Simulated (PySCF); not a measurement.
**[Ra(H2O)4]2+: forces at shaken geometries**

How stiff is [Ra(H2O)4]2+? Its atoms are displaced at random by several amounts. The structure is generated, not taken from experiment.

Program: PySCF 2.14.0. Level of theory: PBE0, Ra CRENBL with ECP78, O def2-SVP, H def2-SVP; scalar-relativistic core potentials, no spin–orbit coupling. These are calculated values, not measurements.

2 further runs of the same task are left out: 2 for a known fault of the program.

## 1. Where the work starts

13 atoms, charge 2, spin multiplicity 1.

Bond lengths: Ra1–O2 2.753 Å, Ra1–O5 2.753 Å, Ra1–O8 2.753 Å, Ra1–O11 2.753 Å, O2–H3 0.970 Å, O2–H4 0.970 Å, O5–H6 0.970 Å, O5–H7 0.970 Å, O8–H9 0.970 Å, O8–H10 0.970 Å, O11–H12 0.970 Å, O11–H13 0.970 Å. Angles: O2–Ra1–O5 111.7°, O2–Ra1–O8 105.0°, O2–Ra1–O11 111.7°, O5–Ra1–O8 111.7°, O5–Ra1–O11 105.0°, O8–Ra1–O11 111.7°, Ra1–O2–H3 128.3°, Ra1–O2–H4 128.4°, H3–O2–H4 103.3°, Ra1–O5–H6 128.4°, Ra1–O5–H7 128.3°, H6–O5–H7 103.4°, Ra1–O8–H9 128.4°, Ra1–O8–H10 128.3°, H9–O8–H10 103.3°, Ra1–O11–H12 128.3°, Ra1–O11–H13 128.4°, H12–O11–H13 103.4°.

Geometry (Å):

```xyz
13
charge 2, multiplicity 1
Ra    0.0000    0.0000    0.0000
O     1.6755    1.5728    1.5165
H     2.4674    1.3067    2.0088
H     1.6230    2.5276    1.6776
O    -1.6757   -1.5164    1.5727
H    -1.6218   -1.6785    2.5279
H    -2.4684   -2.0080    1.3064
O     1.6755   -1.5728   -1.5165
H     1.6230   -2.5276   -1.6776
H     2.4674   -1.3067   -2.0088
O    -1.6757    1.5164   -1.5727
H    -2.4684    2.0080   -1.3064
H    -1.6218    1.6785   -2.5279
```

Formal oxidation states: Ra +2. An earlier session relaxed this geometry at PBE0, Ra CRENBL with ECP78, O def2-SVP, H def2-SVP (singlet, point group S4).

Its energy there is -328.865786 Eh.

## 2. Atoms moved at random, σ = 0.03 Å

File run.py (the lines that set the calculation):

```python
mol = gto.M(atom='''
Ra    -0.03320     0.01564    -0.05288
O      1.65486     1.57302     1.45242
H      2.48048     1.29316     1.99832
H      1.61389     2.52533     1.65570
O     -1.71597    -1.47234     1.54591
H     -1.62935    -1.71830     2.54582
H     -2.41316    -1.95774     1.31198
O      1.66645    -1.53926    -1.46186
H      1.62770    -2.53041    -1.61802
H      2.45987    -1.32266    -1.98573
O     -1.69074     1.45605    -1.59486
H     -2.41360     1.98856    -1.27886
H     -1.60723     1.68894    -2.51794''',
    basis={'Ra': 'CRENBL', 'O': 'def2-SVP', 'H': 'def2-SVP'},
    ecp={'Ra': 'CRENBL'},
    charge=2, spin=0)
mf = dft.RKS(mol, xc='PBE0')
mf.grids.atom_grid = (50, 194)
mf = mf.density_fit()  # fitting sets: Ra AutoAux, O def2-universal-JKFIT, H def2-universal-JKFIT
mf.conv_tol = 1e-08; mf.max_cycle = 55
mf.kernel(dm0)  # dm0: the density of the relaxed state
```

On the command line:

```console
$ OMP_NUM_THREADS=4 python run.py
```

What it wrote:

```text
init E= -328.816060480599
  HOMO = -0.646344554039895  LUMO = -0.307578028278922  gap/eV = 9.21831
cycle= 1 E= -328.846199849087  delta_E= -0.0301  |g|= 0.0771  |ddm|= 0.307
  HOMO = -0.626633563610387  LUMO = -0.29955245904593  gap/eV = 8.90033
cycle= 2 E= -328.846346623389  delta_E= -0.000147  |g|= 0.074  |ddm|= 0.149
  HOMO = -0.641864489416902  LUMO = -0.300338579479533  gap/eV = 9.29339
cycle= 3 E= -328.847296606901  delta_E= -0.00095  |g|= 0.0181  |ddm|= 0.0755
  HOMO = -0.639542342052066  LUMO = -0.300250908723307  gap/eV = 9.23259
cycle= 4 E= -328.84735581357  delta_E= -5.92e-05  |g|= 0.0014  |ddm|= 0.0155
  HOMO = -0.639820434832742  LUMO = -0.300292958392731  gap/eV = 9.23901
cycle= 5 E= -328.84735619363  delta_E= -3.8e-07  |g|= 0.000512  |ddm|= 0.00172
  HOMO = -0.63980982562274  LUMO = -0.300294216655601  gap/eV = 9.23869
cycle= 6 E= -328.847356247315  delta_E= -5.37e-08  |g|= 0.000171  |ddm|= 0.000603
  HOMO = -0.639822860903865  LUMO = -0.30029449940012  gap/eV = 9.23904
cycle= 7 E= -328.847356252536  delta_E= -5.22e-09  |g|= 3.12e-05  |ddm|= 0.000168
  HOMO = -0.639809770474404  LUMO = -0.300293653043436  gap/eV = 9.23870
Extra cycle  E= -328.847356252502  delta_E= 3.42e-11  |g|= 3.72e-05  |ddm|= 6.37e-05
converged SCF energy = -328.847356252502
```

It took 3.7 s on 4 threads of Arm Neoverse V1, shared host.

Result: E = -328.847356 Eh (+0.502 eV from the relaxed state), HOMO -17.41 eV, LUMO -8.17 eV, Mulliken charge on Ra1 +1.45 e, largest force component 5.088 eV/Å. 

| atom | Fx | Fy | Fz (eV/Å) |
| --- | --- | --- | --- |
| Ra1 | 0.079 | -0.068 | 0.278 |
| O2 | 2.014 | -0.386 | 1.460 |
| H3 | -1.945 | 0.558 | -1.335 |
| H4 | -0.073 | -0.165 | -0.117 |
| O5 | 5.088 | 2.563 | 4.336 |
| H6 | -0.082 | 0.773 | -2.474 |
| H7 | -5.001 | -3.351 | -1.870 |
| O8 | 0.382 | -1.766 | -0.633 |
| H9 | -0.124 | 1.420 | 0.365 |
| H10 | -0.149 | 0.220 | 0.164 |
| O11 | 0.646 | -0.495 | 0.353 |
| H12 | -0.816 | 0.531 | 0.233 |
| H13 | -0.018 | 0.166 | -0.760 |

## 3. Atoms moved at random, σ = 0.1 Å

File run.py (the lines that set the calculation):

```python
mol = gto.M(atom='''
Ra     0.08898    -0.09617     0.00011
O      1.54278     1.48001     1.32204
H      2.42475     1.39165     1.98771
H      1.63997     2.57219     1.73330
O     -1.41863    -1.45951     1.61725
H     -1.62610    -1.84577     2.55300
H     -2.68085    -2.01007     1.31343
O      1.83008    -1.46424    -1.53436
H      1.58018    -2.60333    -1.63398
H      2.45198    -1.28597    -2.02542
O     -1.59244     1.59418    -1.49016
H     -2.61531     1.93928    -1.19231
H     -1.62538     1.78777    -2.65059''',
    basis={'Ra': 'CRENBL', 'O': 'def2-SVP', 'H': 'def2-SVP'},
    ecp={'Ra': 'CRENBL'},
    charge=2, spin=0)
mf = dft.RKS(mol, xc='PBE0')
mf.grids.atom_grid = (50, 194)
mf = mf.density_fit()  # fitting sets: Ra AutoAux, O def2-universal-JKFIT, H def2-universal-JKFIT
mf.conv_tol = 1e-08; mf.max_cycle = 55
mf.kernel(dm0)  # dm0: the density of the relaxed state
```

On the command line:

```console
$ OMP_NUM_THREADS=4 python run.py
```

What it wrote:

```text
init E= -327.666339275043
  HOMO = -0.77910952294409  LUMO = -0.55798499946544  gap/eV = 6.01710
cycle= 1 E= -328.543590828478  delta_E= -0.877  |g|= 0.618  |ddm|= 1.21
  HOMO = -0.499308542466784  LUMO = -0.301439536016844  gap/eV = 5.38429
cycle= 2 E= -328.387594302655  delta_E= 0.156  |g|= 1.08  |ddm|= 1.36
  HOMO = -0.606642779977825  LUMO = -0.343014559873165  gap/eV = 7.17369
cycle= 3 E= -328.622414515508  delta_E= -0.235  |g|= 0.0888  |ddm|= 0.887
  HOMO = -0.614011619245178  LUMO = -0.34661545105434  gap/eV = 7.27622
cycle= 4 E= -328.62365079338  delta_E= -0.00124  |g|= 0.0493  |ddm|= 0.105
  HOMO = -0.609517039533095  LUMO = -0.348879109221205  gap/eV = 7.09232
cycle= 5 E= -328.624113660005  delta_E= -0.000463  |g|= 0.00916  |ddm|= 0.04
  HOMO = -0.610980197029267  LUMO = -0.348662877374359  gap/eV = 7.13802
cycle= 6 E= -328.624129754371  delta_E= -1.61e-05  |g|= 0.00253  |ddm|= 0.00917
  HOMO = -0.610979827988473  LUMO = -0.348692695655874  gap/eV = 7.13720
cycle= 7 E= -328.624130988003  delta_E= -1.23e-06  |g|= 0.000834  |ddm|= 0.00307
  HOMO = -0.611006817092903  LUMO = -0.348710104015971  gap/eV = 7.13746
cycle= 8 E= -328.624131125611  delta_E= -1.38e-07  |g|= 0.000178  |ddm|= 0.001
  HOMO = -0.611010545066705  LUMO = -0.348712909059667  gap/eV = 7.13748
cycle= 9 E= -328.624131134446  delta_E= -8.83e-09  |g|= 4.09e-05  |ddm|= 0.000245
  HOMO = -0.611000074826922  LUMO = -0.34871055251768  gap/eV = 7.13726
Extra cycle  E= -328.624131134216  delta_E= 2.3e-10  |g|= 6.22e-05  |ddm|= 0.000119
converged SCF energy = -328.624131134216
```

Wall time 4 s (4 threads of Arm Neoverse V1, shared host).

Read off: E = -328.624131 Eh (+6.576 eV from the relaxed state), HOMO -16.63 eV, LUMO -9.49 eV, Mulliken charge on Ra1 +1.44 e, largest force component 12.638 eV/Å. 

| atom | Fx | Fy | Fz (eV/Å) |
| --- | --- | --- | --- |
| Ra1 | -0.512 | 0.094 | -0.868 |
| O2 | 5.094 | 5.735 | 5.756 |
| H3 | -2.966 | -1.036 | -2.697 |
| H4 | -1.490 | -4.070 | -2.464 |
| O5 | -6.816 | -3.915 | 1.449 |
| H6 | 1.302 | 1.199 | -1.814 |
| H7 | 5.149 | 2.402 | 0.670 |
| O8 | -12.638 | -8.219 | 8.565 |
| H9 | 1.689 | 5.350 | 0.101 |
| H10 | 11.078 | 2.614 | -8.829 |
| O11 | -4.248 | 1.953 | -3.882 |
| H12 | 4.284 | -1.319 | -1.386 |
| H13 | 0.075 | -0.787 | 5.400 |

## 4. Atoms moved at random, σ = 0.1 Å

File run.py (the lines that set the calculation):

```python
mol = gto.M(atom='''
Ra     0.08116     0.14664     0.02804
O      1.60193     1.56912     1.50362
H      2.45769     1.27421     1.79154
H      1.58180     2.71839     1.64880
O     -1.52267    -1.47407     1.71782
H     -1.63764    -1.80477     2.51565
H     -2.42419    -1.94768     1.32724
O      1.58124    -1.71081    -1.50101
H      1.66860    -2.52953    -1.66643
H      2.33199    -1.45873    -1.93557
O     -1.76142     1.52207    -1.50734
H     -2.40939     2.15141    -1.45661
H     -1.54909     1.54375    -2.46576''',
    basis={'Ra': 'CRENBL', 'O': 'def2-SVP', 'H': 'def2-SVP'},
    ecp={'Ra': 'CRENBL'},
    charge=2, spin=0)
mf = dft.RKS(mol, xc='PBE0')
mf.grids.atom_grid = (50, 194)
mf = mf.density_fit()  # fitting sets: Ra AutoAux, O def2-universal-JKFIT, H def2-universal-JKFIT
mf.conv_tol = 1e-08; mf.max_cycle = 55
mf.kernel(dm0)  # dm0: the density of the relaxed state
```

On the command line:

```console
$ OMP_NUM_THREADS=4 python run.py
```

What it wrote:

```text
init E= -328.698827874724
  HOMO = -0.628302797880519  LUMO = -0.338908134040132  gap/eV = 7.87483
cycle= 1 E= -328.763473983592  delta_E= -0.0646  |g|= 0.226  |ddm|= 0.766
  HOMO = -0.609709127173957  LUMO = -0.303624566934818  gap/eV = 8.32899
cycle= 2 E= -328.758724334599  delta_E= 0.00475  |g|= 0.286  |ddm|= 0.52
  HOMO = -0.631924851956832  LUMO = -0.308103927966819  gap/eV = 8.81162
cycle= 3 E= -328.77355415312  delta_E= -0.0148  |g|= 0.0326  |ddm|= 0.283
  HOMO = -0.631669210632364  LUMO = -0.308134788255725  gap/eV = 8.80382
cycle= 4 E= -328.773743850958  delta_E= -0.00019  |g|= 0.00841  |ddm|= 0.0325
  HOMO = -0.631433335490794  LUMO = -0.308316765160036  gap/eV = 8.79245
cycle= 5 E= -328.773755791377  delta_E= -1.19e-05  |g|= 0.00308  |ddm|= 0.00936
  HOMO = -0.631772567812179  LUMO = -0.308330907865219  gap/eV = 8.80130
cycle= 6 E= -328.773757464374  delta_E= -1.67e-06  |g|= 0.000513  |ddm|= 0.00267
  HOMO = -0.631697823869058  LUMO = -0.308325411527743  gap/eV = 8.79941
cycle= 7 E= -328.773757516831  delta_E= -5.25e-08  |g|= 0.000146  |ddm|= 0.000582
  HOMO = -0.631719515441685  LUMO = -0.308324574092204  gap/eV = 8.80002
cycle= 8 E= -328.77375752039  delta_E= -3.56e-09  |g|= 5.36e-05  |ddm|= 0.000181
  HOMO = -0.631699716060414  LUMO = -0.308323732960435  gap/eV = 8.79951
Extra cycle  E= -328.773757520109  delta_E= 2.81e-10  |g|= 6.82e-05  |ddm|= 0.000109
converged SCF energy = -328.773757520109
```

Wall time 3.8 s (4 threads of Arm Neoverse V1, shared host).

It gives: E = -328.773758 Eh (+2.504 eV from the relaxed state), HOMO -17.19 eV, LUMO -8.39 eV, Mulliken charge on Ra1 +1.46 e, largest force component 10.880 eV/Å. 

| atom | Fx | Fy | Fz (eV/Å) |
| --- | --- | --- | --- |
| Ra1 | -0.844 | -0.919 | -0.259 |
| O2 | -0.899 | 5.682 | 0.285 |
| H3 | 1.151 | 0.106 | 0.647 |
| H4 | 0.398 | -5.223 | -0.399 |
| O5 | -3.101 | 0.536 | -8.143 |
| H6 | -0.102 | -2.317 | 7.071 |
| H7 | 3.325 | 1.946 | 0.834 |
| O8 | -3.553 | 8.804 | 3.541 |
| H9 | -0.046 | -10.880 | -1.475 |
| H10 | 3.597 | 2.247 | -2.000 |
| O11 | 3.378 | -2.678 | -1.225 |
| H12 | -3.141 | 2.846 | 0.623 |
| H13 | -0.163 | -0.150 | 0.500 |

## 5. The displacements side by side

| σ (Å) | energy rise (eV) | harmonic estimate −½ F·u (eV) | largest force component (eV/Å) |
| --- | --- | --- | --- |
| 0.03 | 0.502 | 0.514 | 5.09 |
| 0.1 | 6.576 | 5.648 | 12.64 |
| 0.1 | 2.504 | 2.242 | 10.88 |

Every displacement raises the energy. For a harmonic well the rise equals −½ F·u; the two differ by at most 14 % here (a move with σ = 0.1 Å), from anharmonicity, the grid and the small forces left at the relaxed point. These are double-zeta-type bases without diffuse functions. Spin–orbit coupling is left out.
